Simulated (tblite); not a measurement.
# C3H9O4P (trimethyl phosphate): the cost of one run

Computed with tblite 0.8.0 and PySCF 2.14.0 and routines of our own; the level stands in each step. Atoms count from 0.

## 1. The system as given

17 atoms, charge 0, multiplicity 1; geometry from: start built from the parent or by distance geometry.

## 2. Relaxing the molecule with GFN2-xTB

What the job is given:

```
{"job": {"kind": "relax", "xc": "GFN2-xTB", "basis": "xTB"}, "charge": 0, "multiplicity": 1}
C      2.004200    -1.059100    -0.617400
O      0.827600    -0.664100    -1.361700
P     -0.230000     0.265400    -0.614200
O     -1.367900     0.749800    -1.518300
O     -0.721200    -0.593200     0.672700
C     -1.626200    -1.652000     0.393900
O      0.635300     1.457200     0.025600
C     -0.068500     2.495700     0.683800
H      2.545700    -1.805400    -1.194500
H      1.703300    -1.496400     0.354800
H      2.629900    -0.191700    -0.460700
H     -1.784700    -2.213700     1.329000
H     -2.585000    -1.251800     0.073900
H     -1.191800    -2.329100    -0.357500
H     -0.684000     3.056600    -0.051200
H      0.628200     3.173600     1.162900
H     -0.729000     2.082100     1.459000
```

Command:

```sh
OMP_NUM_THREADS=1 python redox_run.py task.json out
```

The driver reads the jobs from task.json and runs them one after another.

Q: Estimate the wall time of this first job on 1 thread of Intel Xeon Platinum 8488C, shared host.

About 2.2 s.
